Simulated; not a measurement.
# Co3Si4Ru: what a guessed cell relaxes into, part 2 of 4

Where does this trial cell of Co3Si4Ru go when cell and atoms are let free?

DFT PBE, scalar-relativistic, plane waves, PAW. Earlier steps stand in the parts before.

### 3 Rough relaxation on the coarse mesh

input.yaml, as its differences from that of step 2:

```diff
@@ -30 +30,6 @@
   spin_polarized: true
+relax:
+  adjacent_minimum: "off"
+  f_tol: 0.04
+  max_steps: 70
+  cell: { stress_tol: 0.4 }
```

Command:

```console
$ dft run input.yaml --threads 1 --pin off --max-ram 2560MiB --backend cpu --events-out ev --progress --plain --runs-dir out
```

Log:

```text
Warning: RAYON_NUM_THREADS=1 ignored (pool sized by the plan → 1); use --threads N
Engine: dft, aarch64-unknown-linux-gnu
Pseudopotentials: kind: paw
Pseudopotential: Co, paw, valence charge 17, recommended cutoff 420 eV (normal), Co.paw
Pseudopotential: Si, paw, valence charge 4, recommended cutoff 420 eV (normal), Si.paw
Pseudopotential: Ru, paw, valence charge 16, recommended cutoff 420 eV (normal), Ru.paw
Functional definition: PBE
  parameter kappa = 0.804
  parameter beta = 0.06672455060314922
  exchange = pbe_x(kappa = kappa, mu = beta*pi^2/3)
  correlation = pbe_c(beta = beta)
Crystal: 8 atoms, lattice volume = 105.543 Å³
Basis set: ecut = 420 eV, 1999 PW (Γ), exchange–correlation on 60×60×80 points (8 copies of the dense FFT grid, shifted against one another)
Bands: 56, of which v1, the nominal top of the filled ones, is band 42 counted from 1 (41 counted from 0)
Symmetry: 16 space group operations
Space group: P4/mmm (ITA 123), of the structure as read, at distance tolerance 4.7e-5 Å
Magnetic group: BNS 123.339 (UNI 999), of the structure as read, at distance tolerance 4.7e-5 Å
k-points: 18 of 64
Non-local potential: Co, projectors of the file, l = 0: 3, l = 1: 2, l = 2: 3, l = 3: 1
Non-local potential: Si, projectors of the file, l = 0: 2, l = 1: 2, l = 2: 2
Non-local potential: Ru, projectors of the file, l = 0: 3, l = 1: 2, l = 2: 2, l = 3: 1
PAW form: soft (Blöchl's): semilocal exchange-correlation on the pseudo side does not see the compensation charge
PAW one-centre angular grid: Co, 590 points (default); XC on 64 Gauss nodes
PAW one-centre angular grid: Si, 110 points (default); XC on 64 Gauss nodes
PAW one-centre angular grid: Ru, 590 points (default); XC on 64 Gauss nodes
Initial density: superposition of atomic densities (chi_scale 0.1, normalization cell)
Starting moments: Σ|m| = 9 μB on 3 of 8 sites
Initial wavefunctions: pseudopotential atomic-orbital guess
Functional: x = pbe(κ = 0.804, μ = 0.2195149727645171), c = pbe(β = 0.06672455060314922)
SCF iter   1: F=—  HF=-23803.572151 eV  |F-HF|=—  |Δ(HF+E_count)|=         —  Δρ=1.94e-1 (↑1.94e-1 ↓1.45e-1)  dr2=5.08e1  dr2_m=2.01e1  M=-0.439 μB ∫|m|=3.488 μB  β_m=0.30  ethr=3.10e-3  ⟨swp⟩=6.7  Hψ=7439  notcnv=0  defer=11
preconditioner: auto → Kerker (q_TF=auto, 2.621 Å⁻¹)  [metal: Δε(μ)=0.009 eV  Ē_g=7.606 eV  σ=0.100 eV  W_gap=0.05  n_scr=36 (ndim 8)  ℏωp=25.8 eV  f_vac=0.000  D(μ)=4.00/eV (n_scr^D=36)]
spin=Collinear: Kerker preconditioning applied to the charge; magnetization (m = ρ↑ − ρ↓) channel mixes plain (no charge-response kernel on spin).
SCF iter   2: F=—  HF=-23802.648365 eV  |F-HF|=—  |Δ(HF+E_count)|=   9.24e-1  Δρ=1.36e-1 (↑1.00e-1 ↓1.36e-1)  dr2=2.98e1  dr2_m=4.90e0  M=-1.591 μB ∫|m|=6.442 μB  β_m=0.30  ethr=3.10e-3  ⟨swp⟩=3.0  Hψ=4341  notcnv=0  defer=258
SCF iter   3: F=—  HF=-23800.724636 eV  |F-HF|=—  |Δ(HF+E_count)|=    1.92e0  Δρ=1.11e-1 (↑1.11e-1 ↓1.00e-1)  dr2=2.63e0  dr2_m=1.02e1  M=-0.827 μB ∫|m|=5.266 μB  β_m=0.30  ethr=3.10e-3  ⟨swp⟩=2.4  Hψ=4123  notcnv=0  defer=240
SCF iter   4: F=—  HF=-23801.349173 eV  |F-HF|=—  |Δ(HF+E_count)|=   6.25e-1  Δρ=9.04e-2 (↑8.20e-2 ↓9.04e-2)  dr2=2.23e0  dr2_m=6.65e0  M=-1.106 μB ∫|m|=4.778 μB  β_m=0.30  ethr=3.10e-3  ⟨swp⟩=2.0  Hψ=2477  notcnv=0  defer=246
Mixer restart at iter 4: flushing history
spin-set hold released at iteration 4 (the charge has settled, or the pull on large starting moments outlasts its swing): the magnetisation degrees of freedom join the quasi-Newton model from the next iteration; the mixer history was flushed
SCF iter   5: F=—  HF=-23801.862797 eV  |F-HF|=—  |Δ(HF+E_count)|=   5.14e-1  Δρ=9.63e-2 (↑9.63e-2 ↓5.72e-2)  dr2=5.96e0  dr2_m=4.51e0  M=-0.484 μB ∫|m|=4.606 μB  β_m=0.47  ethr=2.69e-3  ⟨swp⟩=2.2  Hψ=2765  notcnv=0  defer=234
SCF iter   6: F=—  HF=-23803.411335 eV  |F-HF|=—  |Δ(HF+E_count)|=    1.55e0  Δρ=1.27e-1 (↑1.25e-1 ↓1.27e-1)  dr2=4.15e1  dr2_m=4.47e0  M=-1.807 μB ∫|m|=4.017 μB  β_m=0.13  ethr=2.69e-3  ⟨swp⟩=2.9  Hψ=3598  notcnv=0  defer=231  recentre
SCF iter   7: F=—  HF=-23802.039351 eV  |F-HF|=—  |Δ(HF+E_count)|=    1.37e0  Δρ=7.03e-2 (↑7.03e-2 ↓3.96e-2)  dr2=2.23e0  dr2_m=2.74e0  M=-0.590 μB ∫|m|=3.892 μB  β_m=0.13  ethr=2.69e-3  ⟨swp⟩=2.2  Hψ=3212  notcnv=0  defer=236
SCF iter   8: F=—  HF=-23802.227287 eV  |F-HF|=—  |Δ(HF+E_count)|=   1.88e-1  Δρ=2.90e-2 (↑2.90e-2 ↓2.25e-2)  dr2=3.87e-1  dr2_m=5.76e-1  M=-0.557 μB ∫|m|=3.349 μB  β_m=0.24  ethr=2.69e-3  ⟨swp⟩=2.0  Hψ=2582  notcnv=0  defer=229
SCF iter   9: F=—  HF=-23802.308110 eV  |F-HF|=—  |Δ(HF+E_count)|=   8.08e-2  Δρ=1.05e-2 (↑1.05e-2 ↓1.05e-2)  dr2=1.24e-1  dr2_m=6.77e-2  M=-0.420 μB ∫|m|=2.577 μB  β_m=0.34  ethr=4.66e-4  ⟨swp⟩=2.0  Hψ=2626  notcnv=0  defer=240
SCF iter  10: F=—  HF=-23802.311975 eV  |F-HF|=—  |Δ(HF+E_count)|=   3.87e-3  Δρ=8.71e-3 (↑8.71e-3 ↓6.96e-3)  dr2=3.75e-2  dr2_m=5.21e-2  M=-0.438 μB ∫|m|=2.461 μB  β_m=0.66  ethr=1.49e-4  ⟨swp⟩=2.2  Hψ=2463  notcnv=0  defer=216
SCF iter  11: F=—  HF=-23802.336162 eV  |F-HF|=—  |Δ(HF+E_count)|=   2.42e-2  Δρ=9.45e-3 (↑7.75e-3 ↓9.45e-3)  dr2=8.57e-2  dr2_m=4.99e-2  M=-0.293 μB ∫|m|=2.123 μB  β_m=0.83  ethr=4.52e-5  ⟨swp⟩=2.0  Hψ=2793  notcnv=0  defer=216
SCF iter  12: F=—  HF=-23802.352378 eV  |F-HF|=—  |Δ(HF+E_count)|=   1.62e-2  Δρ=1.16e-2 (↑6.32e-3 ↓1.16e-2)  dr2=1.37e-1  dr2_m=5.83e-2  M=-0.158 μB ∫|m|=2.039 μB  β_m=0.78  ethr=4.52e-5  ⟨swp⟩=2.0  Hψ=2533  notcnv=0  defer=214
SCF iter  13: F=—  HF=-23802.406198 eV  |F-HF|=—  |Δ(HF+E_count)|=   5.38e-2  Δρ=1.99e-2 (↑1.99e-2 ↓1.49e-2)  dr2=8.77e-1  dr2_m=5.79e-2  M=0.107 μB ∫|m|=2.469 μB  β_m=0.88  ethr=4.52e-5  ⟨swp⟩=2.0  Hψ=3684  notcnv=0  defer=214  recentre
SCF iter  14: F=—  HF=-23802.370158 eV  |F-HF|=—  |Δ(HF+E_count)|=   3.60e-2  Δρ=1.45e-2 (↑4.28e-3 ↓1.45e-2)  dr2=1.82e-1  dr2_m=7.18e-2  M=0.069 μB ∫|m|=2.358 μB  β_m=0.15  ethr=4.52e-5  ⟨swp⟩=2.0  Hψ=3786  notcnv=0  defer=222
SCF iter  15: F=—  HF=-23802.383066 eV  |F-HF|=—  |Δ(HF+E_count)|=   1.29e-2  Δρ=1.19e-2 (↑5.93e-3 ↓1.19e-2)  dr2=1.20e-1  dr2_m=6.19e-2  M=0.268 μB ∫|m|=2.492 μB  β_m=0.94  ethr=4.52e-5  ⟨swp⟩=1.9  Hψ=2479  notcnv=0  defer=222
SCF iter  16: F=—  HF=-23802.454197 eV  |F-HF|=—  |Δ(HF+E_count)|=   7.11e-2  Δρ=1.98e-2 (↑1.38e-2 ↓1.98e-2)  dr2=1.04e0  dr2_m=3.44e-2  M=0.623 μB ∫|m|=2.974 μB  β_m=0.97  ethr=4.52e-5  ⟨swp⟩=2.0  Hψ=3293  notcnv=0  defer=222  recentre
SCF iter  17: F=—  HF=-23802.384917 eV  |F-HF|=—  |Δ(HF+E_count)|=   6.93e-2  Δρ=9.92e-3 (↑7.20e-3 ↓9.92e-3)  dr2=5.32e-2  dr2_m=5.64e-2  M=0.260 μB ∫|m|=2.336 μB  β_m=0.09  ethr=4.52e-5  ⟨swp⟩=2.0  Hψ=3525  notcnv=0  defer=223
SCF iter  18: F=—  HF=-23802.395632 eV  |F-HF|=—  |Δ(HF+E_count)|=   1.07e-2  Δρ=8.85e-3 (↑7.59e-3 ↓8.85e-3)  dr2=9.59e-2  dr2_m=4.18e-2  M=0.389 μB ∫|m|=2.438 μB  β_m=0.21  ethr=4.52e-5  ⟨swp⟩=2.0  Hψ=2636  notcnv=0  defer=223
SCF iter  19: F=—  HF=-23802.410267 eV  |F-HF|=—  |Δ(HF+E_count)|=   1.46e-2  Δρ=7.02e-3 (↑7.02e-3 ↓5.01e-3)  dr2=1.40e-1  dr2_m=9.72e-3  M=0.713 μB ∫|m|=2.980 μB  β_m=0.39  ethr=4.52e-5  ⟨swp⟩=2.0  Hψ=3350  notcnv=0  defer=221
SCF iter  20: F=—  HF=-23802.387225 eV  |F-HF|=—  |Δ(HF+E_count)|=   2.30e-2  Δρ=1.25e-2 (↑1.25e-2 ↓9.83e-3)  dr2=2.91e-1  dr2_m=5.80e-2  M=0.975 μB ∫|m|=3.285 μB  β_m=0.33  ethr=4.52e-5  ⟨swp⟩=2.0  Hψ=3094  notcnv=0  defer=220  recentre
SCF iter  21: F=—  HF=-23802.412527 eV  |F-HF|=—  |Δ(HF+E_count)|=   2.53e-2  Δρ=3.64e-3 (↑1.70e-3 ↓3.64e-3)  dr2=1.73e-2  dr2_m=3.42e-3  M=0.591 μB ∫|m|=2.808 μB  β_m=0.46  ethr=4.52e-5  ⟨swp⟩=2.1  Hψ=3450  notcnv=0  defer=220
SCF iter  22: F=—  HF=-23802.412730 eV  |F-HF|=—  |Δ(HF+E_count)|=   2.03e-4  Δρ=2.89e-3 (↑2.86e-3 ↓2.89e-3)  dr2=2.44e-2  dr2_m=1.92e-3  M=0.559 μB ∫|m|=2.790 μB  β_m=0.72  ethr=2.08e-5  ⟨swp⟩=1.1  Hψ=2058  notcnv=0  defer=220
SCF iter  23: F=—  HF=-23802.413153 eV  |F-HF|=—  |Δ(HF+E_count)|=   4.23e-4  Δρ=1.53e-3 (↑8.65e-4 ↓1.53e-3)  dr2=6.08e-3  dr2_m=2.24e-4  M=0.605 μB ∫|m|=2.877 μB  β_m=0.56  ethr=2.08e-5  ⟨swp⟩=1.7  Hψ=1916  notcnv=0  defer=220
SCF iter  24: F=—  HF=-23802.412965 eV  |F-HF|=—  |Δ(HF+E_count)|=   1.88e-4  Δρ=7.90e-4 (↑2.38e-4 ↓7.90e-4)  dr2=1.36e-3  dr2_m=8.55e-5  M=0.605 μB ∫|m|=2.881 μB  β_m=0.51  ethr=7.33e-6  ⟨swp⟩=1.0  Hψ=1829  notcnv=0  defer=220
SCF iter  25: F=—  HF=-23802.412918 eV  |F-HF|=—  |Δ(HF+E_count)|=   4.69e-5  Δρ=4.36e-4 (↑2.51e-4 ↓4.36e-4)  dr2=4.70e-4  dr2_m=2.81e-5  M=0.601 μB ∫|m|=2.875 μB  β_m=0.49  ethr=1.64e-6  ⟨swp⟩=1.0  Hψ=1795  notcnv=0  defer=220
SCF iter  26: F=—  HF=-23802.412906 eV  |F-HF|=—  |Δ(HF+E_count)|=   1.16e-5  Δρ=2.49e-4 (↑8.57e-5 ↓2.49e-4)  dr2=1.12e-4  dr2_m=1.41e-5  M=0.603 μB ∫|m|=2.882 μB  β_m=0.49  ethr=5.66e-7  ⟨swp⟩=1.2  Hψ=1819  notcnv=0  defer=220
SCF iter  27: F=—  HF=-23802.412922 eV  |F-HF|=—  |Δ(HF+E_count)|=   1.55e-5  Δρ=2.82e-4 (↑1.33e-4 ↓2.82e-4)  dr2=1.44e-4  dr2_m=1.20e-5  M=0.602 μB ∫|m|=2.882 μB  β_m=0.35  ethr=1.35e-7  ⟨swp⟩=1.7  Hψ=1902  notcnv=0  defer=220
SCF iter  28: F=—  HF=-23802.412927 eV  |F-HF|=—  |Δ(HF+E_count)|=   5.34e-6  Δρ=8.06e-5 (↑6.60e-5 ↓8.06e-5)  dr2=9.11e-6  dr2_m=3.07e-6  M=0.600 μB ∫|m|=2.884 μB  β_m=0.46  ethr=1.35e-7  ⟨swp⟩=1.7  Hψ=1888  notcnv=0  defer=220
SCF iter  29: F=—  HF=-23802.412915 eV  |F-HF|=—  |Δ(HF+E_count)|=   1.21e-5  Δρ=7.54e-5 (↑4.56e-5 ↓7.54e-5)  dr2=1.36e-5  dr2_m=6.31e-7  M=0.598 μB ∫|m|=2.887 μB  β_m=0.46  ethr=1.10e-8  ⟨swp⟩=2.1  Hψ=2302  notcnv=0  defer=220
SCF iter  30: F=—  HF=-23802.412915 eV  |F-HF|=—  |Δ(HF+E_count)|=   1.84e-7  Δρ=2.18e-5 (↑2.02e-5 ↓2.18e-5)  dr2=8.79e-7  dr2_m=2.93e-7  M=0.597 μB ∫|m|=2.887 μB  β_m=0.70  ethr=1.10e-8  ⟨swp⟩=1.4  Hψ=1828  notcnv=0  defer=220
SCF iter  31: F=—  HF=-23802.412915 eV  |F-HF|=—  |Δ(HF+E_count)|=   3.72e-7  Δρ=3.44e-5 (↑3.03e-5 ↓3.44e-5)  dr2=3.01e-6  dr2_m=2.20e-7  M=0.597 μB ∫|m|=2.888 μB  β_m=0.70  ethr=1.06e-9  ⟨swp⟩=2.0  Hψ=2629  notcnv=0  defer=220
SCF iter  32: F=—  HF=-23802.412915 eV  |F-HF|=—  |Δ(HF+E_count)|=   9.57e-8  Δρ=4.41e-5 (↑4.41e-5 ↓2.43e-5)  dr2=3.64e-6  dr2_m=2.33e-7  M=0.597 μB ∫|m|=2.888 μB  β_m=0.56  ethr=1.06e-9  ⟨swp⟩=2.0  Hψ=3255  notcnv=0  defer=220
SCF iter  33: F=—  HF=-23802.412915 eV  |F-HF|=—  |Δ(HF+E_count)|=   1.08e-7  Δρ=2.34e-5 (↑8.74e-6 ↓2.34e-5)  dr2=8.32e-7  dr2_m=9.02e-8  M=0.597 μB ∫|m|=2.888 μB  β_m=0.63  ethr=1.06e-9  ⟨swp⟩=2.0  Hψ=2328  notcnv=0  defer=220
SCF iter  34: F=—  HF=-23802.412915 eV  |F-HF|=—  |Δ(HF+E_count)|=   1.94e-8  Δρ=1.39e-5 (↑7.75e-6 ↓1.39e-5)  dr2=3.30e-7  dr2_m=3.49e-8  M=0.596 μB ∫|m|=2.888 μB  β_m=0.81  ethr=1.00e-9  ⟨swp⟩=1.2  Hψ=1836  notcnv=0  defer=220
SCF iter  35: F=—  HF=-23802.412915 eV  |F-HF|=—  |Δ(HF+E_count)|=   1.31e-8  Δρ=1.19e-5 (↑9.08e-6 ↓1.19e-5)  dr2=3.94e-7  dr2_m=5.85e-9  M=0.596 μB ∫|m|=2.888 μB  β_m=0.68  ethr=3.98e-10  ⟨swp⟩=2.0  Hψ=2179  notcnv=0  defer=220
SCF iter  36: F=—  HF=-23802.412915 eV  |F-HF|=—  |Δ(HF+E_count)|=   9.87e-9  Δρ=7.42e-6 (↑7.42e-6 ↓7.18e-6)  dr2=1.81e-7  dr2_m=2.04e-9  M=0.596 μB ∫|m|=2.888 μB  β_m=0.47  ethr=3.98e-10  ⟨swp⟩=1.0  Hψ=1795  notcnv=0  defer=220
iter 37 did not close the SCF: its close was put off until two iterations running show no level that it waits for move by more than its bar (scf_convergence_deferred on its scf_iter line)
SCF iter  37: F=-23802.412915 eV  HF=-23802.412915 eV  |F-HF|=5.73e-8  |Δ(HF+E_count)|=   9.03e-9  Δρ=5.39e-6 (↑3.34e-6 ↓5.39e-6)  dr2=6.45e-8  dr2_m=1.94e-9  M=0.596 μB ∫|m|=2.888 μB  β_m=0.42  ethr=1.20e-10  ⟨swp⟩=9.0  Hψ=8131  notcnv=0
iter 38 did not close the SCF: its close was put off until two iterations running show no level that it waits for move by more than its bar (scf_convergence_deferred on its scf_iter line)
SCF iter  38: F=-23802.412915 eV  HF=-23802.412915 eV  |F-HF|=7.21e-9  |Δ(HF+E_count)|=   1.93e-9  Δρ=1.56e-6 (↑1.53e-6 ↓1.56e-6)  dr2=8.08e-9  dr2_m=3.10e-10  M=0.596 μB ∫|m|=2.888 μB  β_m=0.40  ethr=7.77e-11  ⟨swp⟩=1.6  Hψ=4020  notcnv=0
SCF iter  39: F=-23802.412915 eV  HF=-23802.412915 eV  |F-HF|=1.13e-10  |Δ(HF+E_count)|=  1.42e-10  Δρ=2.80e-7 (↑1.66e-7 ↓2.80e-7)  dr2=1.34e-10  dr2_m=2.38e-11  M=0.596 μB ∫|m|=2.888 μB  ethr=9.73e-12  ⟨swp⟩=1.0  Hψ=3960  notcnv=0
SCF 1 converged in 39 iterations: F = -23802.412915 eV  dr2 = 1.34e-10
relax step   1: F+E_penalty+E_count = -23802.41291527 eV  Δ(F+E_penalty+E_count) = +0.000e0 eV  max|allowed force component| = 3.143e-1 eV/Å  Δτ_max = 0.0000 Å  P = -21.256 GPa  Ω = 105.543 Å³  (39 SCF iters, dr2 threshold 1.00e-7 eV, accepted)
[... 92 lines left out ...]
relax step   2: F+E_penalty+E_count = -23803.59295549 eV  Δ(F+E_penalty+E_count) = -1.180e0 eV  max|allowed force component| = 3.897e-1 eV/Å  Δτ_max = 0.0211 Å  P = -3.033 GPa  Ω = 93.124 Å³  energy of the carried Pulay correction = +5.805e-3 eV  (81 SCF iters, dr2 threshold 8.00e-7 eV, accepted)
[... 23 lines left out ...]
relax step   3: F+E_penalty+E_count = -23803.64058824 eV  Δ(F+E_penalty+E_count) = -4.763e-2 eV  max|allowed force component| = 1.291e-1 eV/Å  Δτ_max = 0.0315 Å  P = +0.762 GPa  Ω = 91.019 Å³  energy of the carried Pulay correction = +6.862e-3 eV  (15 SCF iters, dr2 threshold 8.00e-7 eV, accepted)
[... 24 lines left out ...]
relax step   4: F+E_penalty+E_count = -23803.64478259 eV  Δ(F+E_penalty+E_count) = -4.194e-3 eV  max|allowed force component| = 7.781e-3 eV/Å  Δτ_max = 0.0114 Å  P = -0.025 GPa  Ω = 91.224 Å³  energy of the carried Pulay correction = +6.758e-3 eV  (17 SCF iters, dr2 threshold 8.00e-7 eV, accepted)
[... 25 lines left out ...]
relax step   5: F+E_penalty+E_count = -23803.64525344 eV  Δ(F+E_penalty+E_count) = -4.709e-4 eV  max|allowed force component| = 9.541e-4 eV/Å  Δτ_max = 0.0019 Å  P = -0.030 GPa  Ω = 91.186 Å³  energy of the carried Pulay correction = +6.777e-3 eV  (18 SCF iters, accepted)
[... 19 lines left out ...]
relax step   6: F+E_penalty+E_count = -23803.63932214 eV  Δ(F+E_penalty+E_count) = +5.931e-3 eV  max|allowed force component| = 1.703e-3 eV/Å  Δτ_max = 0.0000 Å  P = -0.037 GPa  Ω = 91.186 Å³  stress off target by 6.64e-2 GPa  SCF on the basis re-selected at this cell (its energy is not comparable with the rows above)  (12 SCF iters)
basis re-selected at this cell: Δ(F+E_penalty+E_count) = +5.931e-3 eV, ΔP = -0.007 GPa vs the last step (what re-selecting the basis moved, of the pressure what is left beyond the Pulay correction that the steps carried, after the strain that the cell walked since its last selection, with what the two solves' SCF thresholds leave and, on support functions, any second-order correction that the steps lacked; it is no measure of the basis error at this ecutwfc). The dense FFT grid was sized anew with the basis: this SCF ran on 27×27×40 points, the steps before it on 30×30×40, so part of this shift can come from that change (see relax.cell in the input reference). This SCF's stress stands 6.64e-2 GPa from its target on what of the cell is left free (relax.cell.stress_tol is 4.00e-1 GPa) and its largest allowed force component is 1.70e-3 eV/Å (relax.f_tol is 4.00e-2 eV/Å): within both
SCF converged after 12 iterations
Magnetization: 1.7418 μB (42.3709 up, 40.6291 down)
Absolute magnetization: 1.8984 μB (∫|ρ↑−ρ↓|, with the PAW one-centre terms)
Spin contamination: 0.0374 ħ² per cell (⟨S²⟩ above its minimum at these occupations)
Per-site moments (μB) at R_I (Å): [(0.43695463829664183, 0.9985985624605067), (0.5279058349442862, 0.9985985624605067), (0.6017789881726663, 1.0278214040807385), (0.005935319036434035, 0.9985985624605067), (0.005935319036434132, 0.9985985624605069), (0.005935319036433865, 0.9985985624605067), (0.005935319036434023, 0.9985985624605069), (0.1973879672156473, 1.0278214040807385)]
Free energy (F): -23803.639322 eV
Harris-Foulkes:  -23803.639322 eV  (|F-HF|=5.31e-10)
Internal energy: -23803.602534 eV  (E = F + TS)
E sigma→0 (E₀):  -23803.620928 eV
Entropy (-TS):   -0.036788 eV (-4.599 meV/atom)
Fermi energy:    17.655256 eV
--- Per-component energies (eV) ---
  E_band       = -778.332218
  E_kinetic    = 2067.677584
  E_local      = -12279.617357  (includes V_loc(G=0)·N_el)
  E_nonlocal   = 1813.426115
  E_hartree    = 5194.770639
  E_xc         = -899.146610
  E_vxc        = -1056.810279  (∫ρ·V_xc dr)
  E_paw        = -10065.295543  (= ΣΔE_a)
  E_vpaw       = -1712.551089  (= ΣTr[D̂ρ^β])
  E_aug_tail   = 0.000060  (compensation charges beyond the density's cutoff)
  E_ewald      = -9635.417421
  E_smearing   = -0.036788  (= −TS)
  E_closure    = 0.000000  (closes the sum)
  Σ components = -23803.639322   (vs F -23803.639322, Δ=0.00e0)
--- Forces (eV/Å), atoms counted from 1 ---
  atom   1  Co    -0.00000000     0.00000000     0.00000000
  atom   2  Co     0.00000000     0.00000000     0.00000000
  atom   3  Co     0.00000000     0.00000000     0.00000000
  atom   4  Si     0.00000000     0.00000000    -0.00170289
  atom   5  Si    -0.00000000    -0.00000000     0.00170289
  atom   6  Si     0.00000000    -0.00000000    -0.00170289
  atom   7  Si    -0.00000000     0.00000000     0.00170289
  atom   8  Ru    -0.00000000     0.00000000     0.00000000
  max |Σ_I F_I| component: 8.67e-19 eV/Å
--- Stress (GPa, compression-positive) ---
       -0.021688      -0.000000      -0.000000
       -0.000000      -0.021688       0.000000
       -0.000000       0.000000      -0.066431
  P = ⅓ Tr σ = -0.0366 GPa (-0.366 kbar)
--- Band table (eV; the first three rows and the last of 36) ---
  k-point 0 ↑: bands = ["-77.9140", "-77.8011", "-77.7651", "-55.3933", "-41.2405", "-41.2123", "-41.2123", "-41.1466", "-41.1213", "-41.1213", "-41.0786", "-41.0745", "-41.0745", "-25.5345", "-25.4644", "-25.4644", "3.8014", "7.7705", "8.8882", "9.0864", "11.3889", "11.3889", "11.4271", "12.6079", "12.6079", "12.9981", "13.2698", "13.7399", "14.2690", "14.7487", "14.7487", "15.3848", "15.4156", "15.4156", "16.1018", "16.2485", "16.2485", "16.4334", "16.6162", "16.7238", "17.1619", "17.4728", "19.1965", "19.2167", "19.2167", "19.2747", "19.8241", "20.3374", "20.3374", "20.9284", "21.7249", "21.7249", "22.0710", "23.9694", "25.2880", "25.5240"]
[... 3 lines left out ...]
--- Relaxed structure (5 steps of the walk, 5 accepted, 1 SCFs on fresh bases) ---
  F+E_penalty+E_count = -23803.63932214 eV   max|allowed force component| = 1.703e-3 eV/Å   (the final SCF, on the basis selected at the relaxed cell)
  cell:  # Å, volume = 91.1861 Å³
    - [4.03299709784562, 5.790853750976536e-34, -1.571037175033449e-33]
    - [-1.0723803242549141e-34, 4.03299709784562, 2.734569826850031e-34]
    - [-1.0691852327672547e-33, 3.867265735541134e-34, 5.606254321616006]
  atoms:
    - { symbol: Co, position: [3.54432213541186e-33, 3.115320599527713e-35, 1.0470296095432842e-19] }
    - { symbol: Co, position: [0.5, 0.5, 1.0470296095432842e-19] }
    - { symbol: Co, position: [0.5, 0.5, 0.49999999999999994] }
    - { symbol: Si, position: [3.081519175582398e-33, 0.5, 0.23892717581628026] }
    - { symbol: Si, position: [3.111538827030796e-33, 0.5, 0.7610728241837196] }
    - { symbol: Si, position: [0.5, -1.2000042961794329e-35, 0.23892717581628026] }
    - { symbol: Si, position: [0.5, -9.141028538137416e-36, 0.7610728241837196] }
    - { symbol: Ru, position: [-9.688101227304795e-33, -1.1776682459946127e-35, 0.49999999999999994] }
--- Löwdin populations: 8 sites ---
  site symbol       q [e]    m [muB]
     0     Co     16.6203     0.4108
     1     Co     16.6529     0.5085
     2     Co     16.5792     0.5731
     3     Si      4.0102     0.0280
     4     Si      4.0102     0.0280
     5     Si      4.0102     0.0280
     6     Si      4.0102     0.0280
     7     Ru     16.1183     0.2081
  spilling = 0.011911 (of n_electrons = 83.000000)
```

Wall time 3.6 min (1 thread of Arm Neoverse V2, shared host); peak memory 0.51 GiB.

The steps of the relaxation:

```
step  energy from step 1 (eV/cell)  largest force component (eV/Å)  pressure (GPa)  volume (Å³)
   1                        0.0000                          0.3143          -21.26       105.54
   2                       -1.1800                          0.3897           -3.03        93.12
   3                       -1.2277                          0.1291            0.76        91.02
   4                       -1.2319                          0.0078           -0.02        91.22
   5                       -1.2323                          0.0010           -0.03        91.19
   6                       -1.2264                          0.0017           -0.04        91.19
```

Step 1 is the start. Step 6 repeats the geometry before it on a plane-wave basis chosen anew for that cell, so its energy need not be comparable with the rows above.

|  | before | after | change |
| --- | --- | --- | --- |
| a (Å) | 4.210 | 4.033 | -4.2 % |
| b (Å) | 4.210 | 4.033 | -4.2 % |
| c (Å) | 5.954 | 5.606 | -5.8 % |
| volume (Å³/atom) | 13.19 | 11.40 | -13.6 % |
| shortest distance (Å) | 2.578 | 2.421 | -6.1 % |
| space group (0.01 Å) | P4/mmm | P4/mmm | same |

The run keeps the 16 symmetry operations of the start, so it could not have lowered the symmetry.

Site by site:

```
atom  moment in the atom's sphere (μB)  Löwdin electrons
 Co1                              0.44             16.62
 Co2                              0.53             16.65
 Co3                              0.60             16.58
 Si4                              0.01              4.01
 Si5                              0.01              4.01
 Si6                              0.01              4.01
 Si7                              0.01              4.01
 Ru8                              0.20             16.12
```

The Löwdin counts miss 0.99 of the 83 electrons, which the atomic orbitals do not span, so they are no charges.

[end of part 2 of 4]
